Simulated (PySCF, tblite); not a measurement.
# CH₃Br₃Si: bond homolysis

What do calculations give for the bond homolysis of CH₃Br₃Si (`[SiH3]C(Br)(Br)Br`)?

Computed with tblite 0.8.0 and PySCF 2.14.0 and routines of our own; the level stands in each step. Atoms count from 0.

## Step 1: The starting structure

8 atoms, charge 0, multiplicity 1; geometry from: start built from the parent or by distance geometry.

## Step 2: Geometry optimisation with GFN2-xTB

The job: settings as JSON, then the geometry in Å.

```
{"job": {"kind": "relax", "xc": "GFN2-xTB", "basis": "xTB"}, "charge": 0, "multiplicity": 1}
Si     0.989400    -0.207500     0.017800
C     -0.866600     0.238000    -0.048200
Br    -1.703100    -0.843800    -1.385000
Br    -0.981700     2.128100    -0.370400
Br    -1.701200    -0.276700     1.662100
H      1.028800    -1.587200     0.495300
H      1.682100     0.740000     0.911700
H      1.570400    -0.172200    -1.332400
```

On the command line:

```
OMP_NUM_THREADS=1 python redox_run.py task.json out
```

One launch serves the whole session: the jobs run in the order shown.

The program printed:

```text
step      E/eV     max force
  0    -479.59559    1.077
  1    -479.62619    0.717
  2    -479.66826    0.274
  3    -479.67604    0.275
  4    -479.68852    0.255
  5    -479.69375    0.215
  6    -479.69777    0.165
  7    -479.69936    0.144
  8    -479.70066    0.087
  9    -479.70173    0.100
 10    -479.70258    0.088
 11    -479.70328    0.082
 12    -479.70391    0.076
 13    -479.70440    0.074
 14    -479.70473    0.059
 15    -479.70496    0.044
 16    -479.70520    0.068
 17    -479.70555    0.099
 18    -479.70601    0.108
 19    -479.70648    0.084
 20    -479.70683    0.061
 21    -479.70709    0.068
 22    -479.70737    0.077
 23    -479.70774    0.074
 24    -479.70821    0.100
 25    -479.70891    0.126
 26    -479.70993    0.142
 27    -479.71101    0.145
 28    -479.71167    0.090
 29    -479.71195    0.036
 30    -479.71207    0.040
 31    -479.71221    0.043
 32    -479.71237    0.049
 33    -479.71250    0.031
 34    -479.71256    0.018
 35    -479.71259    0.015
 36    -479.71261    0.015
 37    -479.71266    0.026
 38    -479.71276    0.033
 39    -479.71290    0.030
 40    -479.71300    0.018
 41    -479.71304    0.010
```

Relaxation path: (not every step is listed)

| step | energy from step 0 (eV) | largest force (eV/Å) |
| --- | --- | --- |
| 0 | 0.0000 | 1.0769 |
| 1 | -0.0306 | 0.7166 |
| 2 | -0.0727 | 0.2738 |
| 3 | -0.0804 | 0.2747 |
| 4 | -0.0929 | 0.2547 |
| 5 | -0.0982 | 0.2149 |
| 6 | -0.1022 | 0.1646 |
| 7 | -0.1038 | 0.1441 |
| 8 | -0.1051 | 0.0865 |
| 10 | -0.1070 | 0.0876 |
| 12 | -0.1083 | 0.0761 |
| 14 | -0.1091 | 0.0590 |
| 16 | -0.1096 | 0.0679 |
| 18 | -0.1104 | 0.1082 |
| 20 | -0.1112 | 0.0610 |
| 22 | -0.1118 | 0.0774 |
| 24 | -0.1126 | 0.1000 |
| 26 | -0.1143 | 0.1419 |
| 28 | -0.1161 | 0.0896 |
| 30 | -0.1165 | 0.0404 |
| 32 | -0.1168 | 0.0485 |
| 34 | -0.1170 | 0.0185 |
| 36 | -0.1170 | 0.0154 |
| 37 | -0.1171 | 0.0255 |
| 38 | -0.1172 | 0.0327 |
| 39 | -0.1173 | 0.0305 |
| 40 | -0.1174 | 0.0185 |
| 41 | -0.1174 | 0.0099 |

Close pairs (by a distance rule), those that changed most:

| bond | before (Å) | after (Å) | change (Å) |
| --- | --- | --- | --- |
| C1–Br2 | 1.912 | 1.952 | +0.040 |
| C1–Br3 | 1.921 | 1.954 | +0.033 |
| Si0–C1 | 1.910 | 1.935 | +0.025 |
| C1–Br4 | 1.971 | 1.953 | -0.018 |
| Si0–H6 | 1.475 | 1.458 | -0.017 |
| Si0–H7 | 1.470 | 1.458 | -0.012 |
| Si0–H5 | 1.461 | 1.458 | -0.003 |

The end geometry stands in the next job.

## Step 3: Vibrational analysis with GFN2-xTB

The job: settings as JSON, then the geometry in Å.

```
{"job": {"kind": "ir", "xc": "GFN2-xTB", "basis": "xTB"}, "charge": 0, "multiplicity": 1}
Si     1.054202    -0.257355     0.029040
C     -0.823212     0.205513    -0.033776
Br    -1.738645    -0.889098    -1.366464
Br    -1.030655     2.088883    -0.509821
Br    -1.645460    -0.099692     1.711238
H      1.062324    -1.670845     0.386374
H      1.604892     0.621846     1.053653
H      1.534668     0.019572    -1.319376
```

The program printed:

```text
mode    cm-1     km/mol
  1      99.8      0.53
  2      99.9      0.51
  3     137.9      7.73
  4     138.0      7.72
  5     161.2      0.00
  6     180.5     13.33
  7     275.6      1.61
  8     485.4      9.50
  9     486.4      9.67
 10     616.4     36.07
 11     617.1     36.52
 12     733.2    117.90
 13     734.0    117.59
 14     781.8    277.20
 15     794.0     53.36
 16    2341.1    100.11
 17    2342.4    189.36
 18    2342.6    202.68
ZPE 79.954  H(298)-E 104.578  G(298)-E -11.461 kJ/mol  S 389.20 J/(mol K)
```

Which atoms move in the most intense modes:

| cm⁻¹ | km/mol | atoms |
| --- | --- | --- |
| 617 | 36.5 | C1 43 %, H6 27 %, H7 19 % |
| 733 | 117.9 | H6 55 %, H7 31 %, H5 10 % |
| 734 | 117.6 | H5 53 %, H7 33 % |
| 782 | 277.2 | C1 35 %, Si0 20 %, H5 15 %, H7 15 % |
| 794 | 53.4 | C1 50 %, H7 16 %, H6 16 %, H5 16 % |
| 2341 | 100.1 | H6 87 % |
| 2342 | 189.4 | H7 86 % |
| 2343 | 202.7 | H5 91 % |

## Step 4: Geometry optimisation at PBE0-D3(BJ)/def2-SVP

The job, as its differences from that of step 3:

```diff
@@ -1,2 +1,2 @@
-{"job": {"kind": "ir", "xc": "GFN2-xTB", "basis": "xTB"}, "charge": 0, "multiplicity": 1}
+{"job": {"xc": "PBE0", "basis": "def2-SVP", "d3": "d3bj", "grid": 1, "kind": "geom"}, "charge": 0, "multiplicity": 1}
 Si     1.054202    -0.257355     0.029040
```

The program printed:

```text
step   0  E = -8049.73768906  max force = 0.025140
step   1  E = -8049.73942123  max force = 0.003537
step   2  E = -8049.74001212  max force = 0.001910
step   3  E = -8049.74024338  max force = 0.001281
step   4  E = -8049.74028887  max force = 0.000718
step   5  E = -8049.74032033  max force = 0.000528
step   6  E = -8049.74033062  max force = 0.000574
step   7  E = -8049.74033405  max force = 0.000290
optimisation converged
```

Run time: 88 s. Hardware: 1 thread of Arm Neoverse V2, shared host; peak memory 0.69 GiB.

The steps of the relaxation:

| step | energy from step 0 (eV) | largest force component (eV/Å) |
| --- | --- | --- |
| 0 | 0.0000 | 1.2928 |
| 1 | -0.0471 | 0.1819 |
| 2 | -0.0632 | 0.0982 |
| 3 | -0.0695 | 0.0659 |
| 4 | -0.0707 | 0.0369 |
| 5 | -0.0716 | 0.0272 |
| 6 | -0.0719 | 0.0295 |
| 7 | -0.0720 | 0.0149 |

Distances of close pairs at the start and the end, largest changes first:

| bond | before (Å) | after (Å) | change (Å) |
| --- | --- | --- | --- |
| Si0–H7 | 1.458 | 1.489 | +0.031 |
| Si0–H6 | 1.458 | 1.489 | +0.031 |
| Si0–H5 | 1.458 | 1.489 | +0.031 |
| Si0–C1 | 1.935 | 1.915 | -0.020 |
| C1–Br3 | 1.954 | 1.940 | -0.013 |
| C1–Br4 | 1.953 | 1.941 | -0.012 |
| C1–Br2 | 1.952 | 1.941 | -0.011 |

The next job starts from the end point, and lists it.

| at the end point | value |
| --- | --- |
| point group (found at 0.08 Å tolerance) | C3v |
| rotational constants (GHz, main isotopes) | 0.860, 0.860, 0.628 |
| dipole moment (D) | 1.06 |

## Step 5: Single point (CH3Br3Si): M06-2X/def2-TZVP

Geometry: PBE0-D3(BJ)/def2-SVP.

The job: settings as JSON, then the geometry in Å.

```
{"job": {"kind": "sp", "xc": "M06-2X", "basis": "def2-TZVP", "grid": 3}, "charge": 0, "multiplicity": 1}
Si     0.936695    -0.400334     0.103223
C     -0.812029     0.353029    -0.101719
Br    -1.685626    -0.498351    -1.611693
Br    -0.641803     2.260190    -0.416678
Br    -1.824121     0.032032     1.523480
H      0.774812    -1.861303     0.341092
H      1.582734     0.267573     1.266906
H      1.690710    -0.138933    -1.154065
```

The program printed:

```text
coarse grid: 41008 points
cycle   1  E = -8051.8526588167  dE = -2.730e+00  |g| = 6.123e-01  |ddm| = 2.555e+00
cycle   2  E = -8051.6972181491  dE =  1.554e-01  |g| = 1.041e+00  |ddm| = 1.036e+00
cycle   3  E = -8051.9457397772  dE = -2.485e-01  |g| = 9.690e-02  |ddm| = 6.297e-01
cycle   4  E = -8051.9465406568  dE = -8.009e-04  |g| = 3.445e-02  |ddm| = 7.138e-02
cycle   5  E = -8051.9467874427  dE = -2.468e-04  |g| = 3.524e-03  |ddm| = 2.903e-02
cycle   6  E = -8051.9467953372  dE = -7.895e-06  |g| = 1.410e-03  |ddm| = 8.272e-03
final grid: 124000 points
cycle   7  E = -8051.9473431036  dE = -7.200e-06  |g| = 2.033e-03  |ddm| = 1.356e-02
cycle   8  E = -8051.9473420386  dE =  1.065e-06  |g| = 2.835e-03  |ddm| = 3.239e-03
cycle   9  E = -8051.9473440084  dE = -1.970e-06  |g| = 4.282e-04  |ddm| = 1.999e-03
cycle  10  E = -8051.9473440458  dE = -3.742e-08  |g| = 6.544e-05  |ddm| = 2.947e-04
cycle  11  E = -8051.9473440478  dE = -1.943e-09  |g| = 2.339e-05  |ddm| = 1.314e-04
converged SCF energy = -8051.9473440478
```

Run time: 23 s. Hardware: 1 thread of Arm Neoverse V2, shared host; peak memory 1 GiB.

## Step 6: Geometry optimisation with GFN2-xTB

This step treats CH₃Br₂Si radical, labelled `[SiH3][C](Br)Br` (the label fixes atoms and charge, not where charge and spin sit).

The job: settings as JSON, then the geometry in Å.

```
{"job": {"kind": "relax", "xc": "GFN2-xTB", "basis": "xTB"}, "charge": 0, "multiplicity": 2}
Si     0.952900    -0.406500     0.097900
C     -0.822800     0.361700    -0.124700
Br    -0.624400     2.252600    -0.413500
Br    -1.826600     0.046700     1.502900
H      0.771600    -1.865100     0.352400
H      1.571700     0.265800     1.258100
H      1.691100    -0.133100    -1.165100
```

The program printed:

```text
step      E/eV     max force
  0    -366.96789    1.124
  1    -367.00217    0.987
  2    -367.06731    0.540
  3    -367.07792    0.332
  4    -367.09835    0.448
  5    -367.10774    0.507
  6    -367.12943    0.427
  7    -367.13512    0.335
  8    -367.14094    0.306
  9    -367.14876    0.505
 10    -367.16094    0.610
 11    -367.17216    0.488
 12    -367.18012    0.271
 13    -367.18249    0.077
 14    -367.18291    0.071
 15    -367.18376    0.099
 16    -367.18445    0.096
 17    -367.18512    0.077
 18    -367.18550    0.055
 19    -367.18570    0.032
 20    -367.18581    0.038
 21    -367.18590    0.041
 22    -367.18597    0.029
 23    -367.18601    0.016
 24    -367.18604    0.017
 25    -367.18606    0.018
 26    -367.18608    0.014
 27    -367.18609    0.006
```

The steps of the relaxation:

| step | energy from step 0 (eV) | largest force (eV/Å) |
| --- | --- | --- |
| 0 | 0.0000 | 1.1243 |
| 1 | -0.0343 | 0.9872 |
| 2 | -0.0994 | 0.5401 |
| 3 | -0.1100 | 0.3325 |
| 4 | -0.1305 | 0.4481 |
| 5 | -0.1398 | 0.5068 |
| 6 | -0.1615 | 0.4275 |
| 7 | -0.1672 | 0.3347 |
| 8 | -0.1730 | 0.3063 |
| 9 | -0.1809 | 0.5051 |
| 10 | -0.1930 | 0.6097 |
| 11 | -0.2043 | 0.4884 |
| 12 | -0.2122 | 0.2709 |
| 13 | -0.2146 | 0.0766 |
| 14 | -0.2150 | 0.0707 |
| 15 | -0.2159 | 0.0991 |
| 16 | -0.2166 | 0.0958 |
| 17 | -0.2172 | 0.0768 |
| 18 | -0.2176 | 0.0546 |
| 19 | -0.2178 | 0.0315 |
| 20 | -0.2179 | 0.0376 |
| 21 | -0.2180 | 0.0412 |
| 22 | -0.2181 | 0.0285 |
| 23 | -0.2181 | 0.0161 |
| 24 | -0.2181 | 0.0175 |
| 25 | -0.2182 | 0.0177 |
| 26 | -0.2182 | 0.0136 |
| 27 | -0.2182 | 0.0065 |

Close pairs (by a distance rule), those that changed most:

| bond | before (Å) | after (Å) | change (Å) |
| --- | --- | --- | --- |
| Si0–C1 | 1.948 | 1.882 | -0.065 |
| C1–Br3 | 1.938 | 1.881 | -0.057 |
| C1–Br2 | 1.923 | 1.881 | -0.043 |
| Si0–H4 | 1.492 | 1.459 | -0.033 |
| Si0–H6 | 1.488 | 1.459 | -0.029 |
| Si0–H5 | 1.477 | 1.467 | -0.010 |

The next job starts from the end point, and lists it.

## Step 7: Infrared spectrum with GFN2-xTB

The job: settings as JSON, then the geometry in Å.

```
{"job": {"kind": "ir", "xc": "GFN2-xTB", "basis": "xTB"}, "charge": 0, "multiplicity": 2}
Si     1.015714    -0.398346     0.149278
C     -0.647472     0.482611     0.131623
Br    -0.805059     2.221724    -0.566338
Br    -1.999809     0.008371     1.349798
H      0.688076    -1.806193     0.348361
H      1.851640     0.107356     1.243208
H      1.610574    -0.093459    -1.147846
```

The program printed:

```text
mode    cm-1     km/mol
  1      72.4      0.02
  2     133.9      0.61
  3     134.3      0.35
  4     166.4      4.15
  5     341.2      3.63
  6     524.7     47.07
  7     525.1     44.40
  8     699.3      1.66
  9     726.7    138.02
 10     773.9    129.93
 11     782.9    424.17
 12     901.1     53.79
 13    2233.9    178.75
 14    2304.6    113.83
 15    2316.9    276.58
ZPE 75.588  H(298)-E 95.927  G(298)-E -13.301 kJ/mol  S 366.35 J/(mol K)
```

The strongest bands and the atoms that carry them (share of the mass-weighted mode):

| cm⁻¹ | km/mol | atoms |
| --- | --- | --- |
| 525 | 47.1 | H5 41 %, H4 41 % |
| 727 | 138.0 | H4 48 %, H6 47 % |
| 774 | 129.9 | H5 55 %, H4 21 %, H6 20 % |
| 783 | 424.2 | H5 31 %, H6 31 %, H4 30 % |
| 901 | 53.8 | C1 84 %, Si0 13 % |
| 2234 | 178.8 | H5 97 % |
| 2305 | 113.8 | H6 53 %, H4 45 % |
| 2317 | 276.6 | H4 52 %, H6 43 % |

## Step 8: Geometry optimisation at PBE0-D3(BJ)/def2-SVP

This step treats CH3Br2Si radical, labelled `[SiH3][C](Br)Br` (the label fixes atoms and charge, not where charge and spin sit).

The job, as its differences from that of step 7:

```diff
@@ -1,2 +1,2 @@
-{"job": {"kind": "ir", "xc": "GFN2-xTB", "basis": "xTB"}, "charge": 0, "multiplicity": 2}
+{"job": {"xc": "PBE0", "basis": "def2-SVP", "d3": "d3bj", "grid": 1, "kind": "geom"}, "charge": 0, "multiplicity": 2}
 Si     1.015714    -0.398346     0.149278
```

The program printed:

```text
step   0  E = -5476.14662505  max force = 0.018295
step   1  E = -5476.14877322  max force = 0.002930
step   2  E = -5476.14898803  max force = 0.002371
step   3  E = -5476.14913376  max force = 0.001297
step   4  E = -5476.14918918  max force = 0.000594
step   5  E = -5476.14920185  max force = 0.000355
optimisation converged
```

It took 48 s on 1 thread of Arm Neoverse V2, shared host.

Along the way:

| step | energy from step 0 (eV) | largest force component (eV/Å) |
| --- | --- | --- |
| 0 | 0.0000 | 0.9408 |
| 1 | -0.0585 | 0.1507 |
| 2 | -0.0643 | 0.1219 |
| 3 | -0.0683 | 0.0667 |
| 4 | -0.0698 | 0.0305 |
| 5 | -0.0701 | 0.0183 |

Close pairs (by a distance rule), those that changed most:

| bond | before (Å) | after (Å) | change (Å) |
| --- | --- | --- | --- |
| Si0–H6 | 1.459 | 1.491 | +0.032 |
| Si0–H4 | 1.459 | 1.491 | +0.032 |
| Si0–H5 | 1.467 | 1.496 | +0.029 |
| C1–Br2 | 1.881 | 1.861 | -0.019 |
| C1–Br3 | 1.881 | 1.862 | -0.019 |
| Si0–C1 | 1.882 | 1.868 | -0.015 |

The end geometry stands in the next job.

| at the end point | value |
| --- | --- |
| point group (found at 0.08 Å tolerance) | Cs |
| rotational constants (GHz, main isotopes) | 2.298, 1.240, 0.813 |
| dipole moment (D) | 0.56 |
| ⟨S²⟩ | 0.756 |

## Step 9: Single point (CH3Br2Si radical): M06-2X/def2-TZVP

Geometry: PBE0-D3(BJ)/def2-SVP.

The job: settings as JSON, then the geometry in Å.

```
{"job": {"kind": "sp", "xc": "M06-2X", "basis": "def2-TZVP", "grid": 3}, "charge": 0, "multiplicity": 2}
Si     1.001608    -0.342707     0.200527
C     -0.654738     0.519541     0.173343
Br    -0.865963     2.147642    -0.703517
Br    -2.070940    -0.099472     1.212277
H      0.766615    -1.800580     0.406773
H      1.849610     0.181080     1.315873
H      1.687088    -0.085024    -1.098400
```

The program printed:

```text
coarse grid: 33672 points
cycle   1  E = -5477.6707337136  dE = -1.827e+00  |g| = 2.783e-01  |ddm| = 1.660e+00
cycle   2  E = -5477.6564196454  dE =  1.431e-02  |g| = 3.210e-01  |ddm| = 3.923e-01
cycle   3  E = -5477.7040965291  dE = -4.768e-02  |g| = 7.350e-02  |ddm| = 2.373e-01
cycle   4  E = -5477.7063302602  dE = -2.234e-03  |g| = 1.732e-02  |ddm| = 5.428e-02
cycle   5  E = -5477.7065877778  dE = -2.575e-04  |g| = 4.521e-03  |ddm| = 2.319e-02
cycle   6  E = -5477.7066287288  dE = -4.095e-05  |g| = 2.143e-03  |ddm| = 9.796e-03
cycle   7  E = -5477.7066380704  dE = -9.342e-06  |g| = 7.676e-04  |ddm| = 5.158e-03
final grid: 103576 points
cycle   8  E = -5477.7068299318  dE = -7.363e-06  |g| = 1.248e-03  |ddm| = 6.532e-03
cycle   9  E = -5477.7068303661  dE = -4.343e-07  |g| = 9.552e-04  |ddm| = 1.650e-03
cycle  10  E = -5477.7068307212  dE = -3.551e-07  |g| = 3.459e-04  |ddm| = 8.242e-04
cycle  11  E = -5477.7068308066  dE = -8.545e-08  |g| = 1.476e-04  |ddm| = 3.251e-04
cycle  12  E = -5477.7068308398  dE = -3.314e-08  |g| = 5.128e-05  |ddm| = 2.806e-04
cycle  13  E = -5477.7068308442  dE = -4.449e-09  |g| = 1.691e-05  |ddm| = 1.086e-04
converged SCF energy = -5477.7068308442
```

Run time: 25 s. Hardware: 1 thread of Arm Neoverse V2, shared host; peak memory 0.85 GiB.

## Step 10: Relaxing the molecule with GFN2-xTB

This step treats CBr3 radical, labelled `Br[C](Br)Br` (the label fixes atoms and charge, not where charge and spin sit).

The job: settings as JSON, then the geometry in Å.

```
{"job": {"kind": "relax", "xc": "GFN2-xTB", "basis": "xTB"}, "charge": 0, "multiplicity": 2}
C     -0.795800     0.346900    -0.107000
Br    -1.696400    -0.489700    -1.634700
Br    -0.624400     2.252600    -0.413500
Br    -1.826600     0.046700     1.502900
```

The program printed:

```text
step      E/eV     max force
  0    -389.12599    1.730
  1    -389.18763    1.429
  2    -389.29613    0.558
  3    -389.30749    0.447
  4    -389.33849    0.041
  5    -389.33866    0.012
  6    -389.33868    0.004
```

Along the way:

| step | energy from step 0 (eV) | largest force (eV/Å) |
| --- | --- | --- |
| 0 | 0.0000 | 1.7298 |
| 1 | -0.0616 | 1.4294 |
| 2 | -0.1701 | 0.5584 |
| 3 | -0.1815 | 0.4471 |
| 4 | -0.2125 | 0.0413 |
| 5 | -0.2127 | 0.0122 |
| 6 | -0.2127 | 0.0044 |

Distances of close pairs at the start and the end, largest changes first:

| bond | before (Å) | after (Å) | change (Å) |
| --- | --- | --- | --- |
| C0–Br1 | 1.961 | 1.878 | -0.082 |
| C0–Br2 | 1.938 | 1.879 | -0.059 |
| C0–Br3 | 1.935 | 1.879 | -0.056 |

The final coordinates are the input of the step that follows.

## Step 11: Infrared spectrum with GFN2-xTB

The job: settings as JSON, then the geometry in Å.

```
{"job": {"kind": "ir", "xc": "GFN2-xTB", "basis": "xTB"}, "charge": 0, "multiplicity": 2}
C     -0.982617     0.426780    -0.133538
Br    -1.632010    -0.514717    -1.623658
Br    -0.557536     2.234919    -0.414914
Br    -1.770947     0.009464     1.519792
```

The program printed:

```text
mode    cm-1     km/mol
  1     142.6      7.19
  2     142.8      7.17
  3     222.9      3.16
  4     360.7      0.11
  5     678.7      5.23
  6     679.1      5.18
ZPE 13.319  H(298)-E 29.616  G(298)-E -71.399 kJ/mol  S 338.81 J/(mol K)
```

Which atoms move in the most intense modes:

| cm⁻¹ | km/mol | atoms |
| --- | --- | --- |
| 143 | 7.2 | Br1 35 %, Br3 31 %, Br2 31 % |
| 143 | 7.2 | Br3 34 %, Br2 34 %, Br1 30 % |
| 223 | 3.2 | C0 26 %, Br2 25 %, Br3 25 %, Br1 25 % |
| 361 | 0.1 | C0 69 %, Br1 10 %, Br3 10 %, Br2 10 % |
| 679 | 5.2 | C0 92 % |
| 679 | 5.2 | C0 92 % |

[end of part 1 of 4]
